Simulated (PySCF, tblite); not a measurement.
# VH₂O₄−: changes of charge, part 2 of 2

tblite 0.8.0 and PySCF 2.14.0. Atoms count from 0.

## Step 9: Optimising the geometry at BP86-D3(BJ)/ma-def2-SVP

This step treats VH₂O₄ radical.

The job: settings as JSON, then the geometry in Å.

```
{"job": {"xc": "BP86", "basis": "ma-def2-SVP", "d3": "d3bj", "grid": 1, "kind": "geom"}, "charge": 0, "multiplicity": 2}
V      0.248131     0.057600     0.155205
O      0.463218     0.395460     1.661859
O      1.779395     0.105532    -0.133950
O     -0.567840     1.205278    -0.627879
H     -0.920229     2.009483    -1.013450
O     -0.379950    -1.409426    -0.067476
H     -0.606812    -2.341097    -0.079747
```

Output:

```text
step   0  E = -1245.98709052  max force = 0.118270
step   1  E = -1246.03909286  max force = 0.013735
step   2  E = -1246.04255090  max force = 0.007178
step   3  E = -1246.04763639  max force = 0.005930
step   4  E = -1246.04527216  max force = 0.014282
step   5  E = -1246.04894579  max force = 0.005758
step   6  E = -1246.04920679  max force = 0.002889
step   7  E = -1246.04932477  max force = 0.000487
step   8  E = -1246.04934751  max force = 0.000488
step   9  E = -1246.04937139  max force = 0.000448
step  10  E = -1246.04938382  max force = 0.000473
step  11  E = -1246.04942418  max force = 0.000503
step  12  E = -1246.04944914  max force = 0.000401
step  13  E = -1246.04947509  max force = 0.000337
step  14  E = -1246.04947665  max force = 0.000338
optimisation converged
```

It took 2.8 min on 1 thread of Arm Neoverse V1, shared host; peak memory 0.48 GiB.

Along the way: (the energy doesn't fall at every step)

| step | energy from step 0 (eV) | largest force component (eV/Å) |
| --- | --- | --- |
| 0 | 0.0000 | 6.0817 |
| 1 | -1.4151 | 0.7063 |
| 2 | -1.5092 | 0.3691 |
| 3 | -1.6475 | 0.3049 |
| 4 | -1.5832 | 0.7344 |
| 5 | -1.6832 | 0.2961 |
| 6 | -1.6903 | 0.1486 |
| 7 | -1.6935 | 0.0250 |
| 8 | -1.6941 | 0.0251 |
| 9 | -1.6947 | 0.0230 |
| 10 | -1.6951 | 0.0243 |
| 11 | -1.6962 | 0.0259 |
| 12 | -1.6969 | 0.0206 |
| 13 | -1.6976 | 0.0173 |
| 14 | -1.6976 | 0.0174 |

Distances of close pairs at the start and the end, largest changes first:

| bond | before (Å) | after (Å) | change (Å) |
| --- | --- | --- | --- |
| V0–O3 | 1.611 | 1.782 | +0.171 |
| V0–O5 | 1.611 | 1.782 | +0.171 |
| V0–O2 | 1.559 | 1.674 | +0.115 |
| V0–O1 | 1.559 | 1.646 | +0.087 |
| O3–H4 | 0.959 | 0.977 | +0.018 |
| O5–H6 | 0.959 | 0.977 | +0.018 |

The next job starts from the end point, and lists it.

| at the end point | value |
| --- | --- |
| point group (found at 0.08 Å tolerance) | Cs |
| rotational constants (GHz, main isotopes) | 4.136, 3.920, 3.297 |
| dipole moment (D) | 0.57 |
| ⟨S²⟩ | 0.773 |

## Step 10: Single point (VH2O4−): B3LYP-D3(BJ)/ma-def2-SVP

Geometry: BP86-D3(BJ)/ma-def2-SVP, that of another charge or spin state.

The job: settings as JSON, then the geometry in Å.

```
{"job": {"kind": "sp", "xc": "B3LYP", "basis": "ma-def2-SVP", "d3": "d3bj", "grid": 2}, "charge": -1, "multiplicity": 1}
V      0.160693     0.034899     0.054470
O      0.371084     0.270136     1.670340
O      1.771380     0.211536    -0.367625
O     -0.873509     1.281469    -0.688593
H     -0.806263     2.245792    -0.546292
O     -0.464552    -1.593366    -0.309757
H     -0.142527    -2.430536     0.077696
```

Output:

```text
coarse grid: 33224 points
cycle   1  E = -1245.4315594397  dE =  3.012e-01  |g| = 1.738e+00  |ddm| = 5.447e+00
cycle   2  E = -1229.3031769852  dE =  1.613e+01  |g| = 8.346e+00  |ddm| = 1.407e+01
cycle   3  E = -1245.5694563542  dE = -1.627e+01  |g| = 1.457e+00  |ddm| = 1.523e+01
cycle   4  E = -1245.8573761018  dE = -2.879e-01  |g| = 9.606e-01  |ddm| = 3.590e+00
cycle   5  E = -1245.9897291918  dE = -1.324e-01  |g| = 3.956e-01  |ddm| = 4.890e-01
cycle   6  E = -1246.0015434763  dE = -1.181e-02  |g| = 3.019e-01  |ddm| = 5.952e-01
cycle   7  E = -1246.0162084666  dE = -1.466e-02  |g| = 8.958e-02  |ddm| = 1.555e-01
cycle   8  E = -1246.0174707648  dE = -1.262e-03  |g| = 3.676e-02  |ddm| = 6.007e-02
cycle   9  E = -1246.0177195265  dE = -2.488e-04  |g| = 3.346e-03  |ddm| = 5.873e-02
cycle  10  E = -1246.0177208487  dE = -1.322e-06  |g| = 1.808e-03  |ddm| = 3.458e-03
final grid: 68872 points
cycle  11  E = -1246.0175215722  dE =  1.690e-05  |g| = 9.912e-03  |ddm| = 1.633e-02
cycle  12  E = -1246.0170067695  dE =  5.148e-04  |g| = 5.439e-02  |ddm| = 8.557e-02
cycle  13  E = -1246.0175388799  dE = -5.321e-04  |g| = 1.071e-03  |ddm| = 7.157e-02
cycle  14  E = -1246.0175391073  dE = -2.273e-07  |g| = 1.412e-04  |ddm| = 1.193e-03
cycle  15  E = -1246.0175391088  dE = -1.542e-09  |g| = 1.023e-04  |ddm| = 1.626e-04
cycle  16  E = -1246.0175391107  dE = -1.938e-09  |g| = 3.035e-05  |ddm| = 8.264e-05
converged SCF energy = -1246.0175391107
```

It took 4.1 s on 1 thread of Arm Neoverse V1, shared host; peak memory 0.53 GiB.

## Step 11: Single point (VH₂O₄ radical): B3LYP-D3(BJ)/ma-def2-SVP

Geometry: BP86-D3(BJ)/ma-def2-SVP.

The job, as its differences from that of step 10:

```diff
@@ -1,2 +1,2 @@
-{"job": {"kind": "sp", "xc": "B3LYP", "basis": "ma-def2-SVP", "d3": "d3bj", "grid": 2}, "charge": -1, "multiplicity": 1}
+{"job": {"kind": "sp", "xc": "B3LYP", "basis": "ma-def2-SVP", "d3": "d3bj", "grid": 2}, "charge": 0, "multiplicity": 2}
 V      0.160693     0.034899     0.054470
```

Output:

```text
final grid: 68872 points
cycle   1  E = -1245.8733495443  dE =  1.945e-08  |g| = 2.424e-04  |ddm| = 5.583e-04
cycle   2  E = -1245.8733490339  dE =  5.104e-07  |g| = 1.198e-03  |ddm| = 2.580e-03
cycle   3  E = -1245.8733495664  dE = -5.325e-07  |g| = 4.093e-05  |ddm| = 2.129e-03
cycle   4  E = -1245.8733495671  dE = -7.540e-10  |g| = 1.143e-05  |ddm| = 3.610e-05
converged SCF energy = -1245.8733495671
```

Wall time 66 s (1 thread of Arm Neoverse V1, shared host); peak memory 0.58 GiB.

## Step 12: Single point (VH₂O₄−): B3LYP-D3(BJ)/ma-def2-SVP in dimethylsulfoxide

Geometry: BP86-D3(BJ)/ma-def2-SVP.

The job: settings as JSON, then the geometry in Å.

```
{"job": {"kind": "sp", "xc": "B3LYP", "basis": "ma-def2-SVP", "d3": "d3bj", "grid": 2, "solvent": "dimethylsulfoxide"}, "charge": -1, "multiplicity": 1}
V      0.316565     0.072861     0.210748
O      0.320818     0.044312     1.843886
O      1.785635     0.428476    -0.409064
O     -0.900894     1.362390    -0.374661
H     -0.563006     1.763183    -1.197476
O     -0.220078    -1.603523    -0.411812
H     -0.729794    -2.054678     0.287095
```

Output:

```text
final grid: 68872 points
cycle   1  E = -1246.1362794039  dE = -1.298e-03  |g| = 7.931e-02  |ddm| = 4.006e-01
cycle   2  E = -1246.1133942909  dE =  2.289e-02  |g| = 3.733e-01  |ddm| = 4.150e-01
cycle   3  E = -1246.1371303200  dE = -2.374e-02  |g| = 3.585e-02  |ddm| = 4.868e-01
cycle   4  E = -1246.1374010543  dE = -2.707e-04  |g| = 1.158e-02  |ddm| = 1.282e-01
cycle   5  E = -1246.1374243242  dE = -2.327e-05  |g| = 3.682e-03  |ddm| = 1.131e-02
cycle   6  E = -1246.1374270923  dE = -2.768e-06  |g| = 4.115e-04  |ddm| = 7.256e-03
cycle   7  E = -1246.1374270394  dE =  5.285e-08  |g| = 6.722e-04  |ddm| = 7.805e-04
cycle   8  E = -1246.1374271289  dE = -8.942e-08  |g| = 1.045e-04  |ddm| = 4.576e-04
cycle   9  E = -1246.1374271308  dE = -1.964e-09  |g| = 2.489e-05  |ddm| = 1.091e-04
converged SCF energy = -1246.1374271308
```

It took 3.5 s on 1 thread of Arm Neoverse V1, shared host; peak memory 0.56 GiB.

## Step 13: Single point (VH₂O₄ radical): B3LYP-D3(BJ)/ma-def2-SVP in dimethylsulfoxide

Geometry: BP86-D3(BJ)/ma-def2-SVP.

The job: settings as JSON, then the geometry in Å.

```
{"job": {"kind": "sp", "xc": "B3LYP", "basis": "ma-def2-SVP", "d3": "d3bj", "grid": 2, "solvent": "dimethylsulfoxide"}, "charge": 0, "multiplicity": 2}
V      0.160693     0.034899     0.054470
O      0.371084     0.270136     1.670340
O      1.771380     0.211536    -0.367625
O     -0.873509     1.281469    -0.688593
H     -0.806263     2.245792    -0.546292
O     -0.464552    -1.593366    -0.309757
H     -0.142527    -2.430536     0.077696
```

Output:

```text
final grid: 68872 points
cycle   1  E = -1245.8869865782  dE = -7.167e-04  |g| = 4.396e-02  |ddm| = 3.362e-01
cycle   2  E = -1245.8723456925  dE =  1.464e-02  |g| = 2.062e-01  |ddm| = 3.584e-01
cycle   3  E = -1245.8876439016  dE = -1.530e-02  |g| = 1.294e-02  |ddm| = 3.400e-01
cycle   4  E = -1245.8876954715  dE = -5.157e-05  |g| = 8.016e-03  |ddm| = 3.843e-02
cycle   5  E = -1245.8877193171  dE = -2.385e-05  |g| = 2.107e-03  |ddm| = 6.522e-03
cycle   6  E = -1245.8877205721  dE = -1.255e-06  |g| = 1.398e-03  |ddm| = 5.353e-03
cycle   7  E = -1245.8877214277  dE = -8.556e-07  |g| = 3.014e-04  |ddm| = 1.334e-03
cycle   8  E = -1245.8877215227  dE = -9.501e-08  |g| = 1.319e-04  |ddm| = 7.401e-04
cycle   9  E = -1245.8877215626  dE = -3.988e-08  |g| = 4.942e-05  |ddm| = 6.180e-04
cycle  10  E = -1245.8877215697  dE = -7.150e-09  |g| = 2.518e-05  |ddm| = 3.658e-04
converged SCF energy = -1245.8877215697
```

It took 6.3 s on 1 thread of Arm Neoverse V1, shared host; peak memory 0.56 GiB.

## Step 14: Changes of charge: B3LYP-D3(BJ)/ma-def2-SVP

This step combines the energies above: geometries from BP86-D3(BJ)/ma-def2-SVP, zero-point and thermal terms from GFN2-xTB.

The job: settings as JSON, then the geometry in Å.

```
{"job": {"kind": "rx", "dirs": [1], "deep": 3, "geom": {"xc": "BP86", "basis": "ma-def2-SVP", "d3": "d3bj", "grid": 1}, "level": {"xc": "B3LYP", "basis": "ma-def2-SVP", "d3": "d3bj", "solvents": ["dimethylsulfoxide"]}}, "charge": -1, "multiplicity": 1}
V      0.316565     0.072861     0.210748
O      0.320818     0.044312     1.843886
O      1.785635     0.428476    -0.409064
O     -0.900894     1.362390    -0.374661
H     -0.563006     1.763183    -1.197476
O     -0.220078    -1.603523    -0.411812
H     -0.729794    -2.054678     0.287095
```

Output (the driver's rows laid out field by field):

```text
ionisation and electron attachment, B3LYP-D3(BJ)/ma-def2-SVP // BP86-D3(BJ)/ma-def2-SVP

row 1
  change                  oxidation
  charge                  0
  multiplicity            2
  vertical_ev             4.9535
  vertical_s2             0.814
  formula                 H2O4V
  kept                    yes
  pieces                  1
  point_group             Cs
  adiabatic_electronic_ev 4.4743
  adiabatic_ev            4.4968
  free_energy_ev          4.4733
  s2                      0.828
  bonds_moved             0 3 1.868 1.782; 0 5 1.867 1.782; 0 2 1.634 1.674; 0 1 1.633 1.646
  spin_on                 2 O 0.738; 1 O 0.608; 0 V -0.379
  charge_moved            2 O 0.313; 1 O 0.297; 5 O 0.128; 3 O 0.127
  vertical_back_ev        3.9236
  relaxation_parent_ev    0.5507
  relaxation_ion_ev       0.4792
  reorganisation_ev       1.0299
  solution                solvent dimethylsulfoxide, absolute_potential_v 6.7938, solvation_parent_kj -261.63, solvation_ion_kj -37.73
```

It took 7.1 min on 1 thread of Arm Neoverse V1, shared host; peak memory 0.56 GiB.

Energy taken up on oxidation, or given off on reduction (eV; adiabatic with zero-point energy):

| change | product | vertical | adiabatic | free energy | reorganisation | ⟨S²⟩ |
| --- | --- | --- | --- | --- | --- | --- |
| oxidation (multiplicity 2) | H2O4V | 4.95 | 4.50 | 4.47 | 1.03 | 0.83 |

On oxidation to multiplicity 2 charge changes most on O2 (+0.31 e), O1 (+0.30 e), O5 (+0.13 e); the spin sits on O2 (0.74), O1 (0.61), V0 (-0.38); the bond V0–O3 goes from 1.868 to 1.782 Å; the absolute potential is 6.79 V in dimethylsulfoxide.

## Step 15: Results

The summary covers parts 1 to 2.

| quantity | value |
| --- | --- |
| strongest single infrared mode (GFN2-xTB) | 446 cm⁻¹, 243 km/mol |
| zero-point energy (GFN2-xTB) | 18.4 kcal/mol |
| point group | C2 |
| rotational constants (main isotopes) | 4.01, 3.57, 3.42 GHz |
| energy to remove an electron (B3LYP-D3(BJ)/ma-def2-SVP) | vertical 4.95 eV, adiabatic 4.50 eV |

What this shows: All 15 modes are real, so the xTB geometry is a minimum. The strongest single mode, at 446 cm⁻¹, moves mainly O5 and O3. GFN2-xTB is a fitted tight-binding method: band positions and strengths are rough. Its intensities can rank the bands wrongly. Over 4 steps the energy fell by 0.839 eV; of the close pairs, V0–O3 changed most, 1.749 to 1.868 Å (BP86/ma-def2-SVP). At B3LYP-D3(BJ)/ma-def2-SVP, relaxation with the zero-point term after oxidation moves the energy taken up from 4.95 eV (vertical) to 4.50 eV (adiabatic, with zero-point energy).
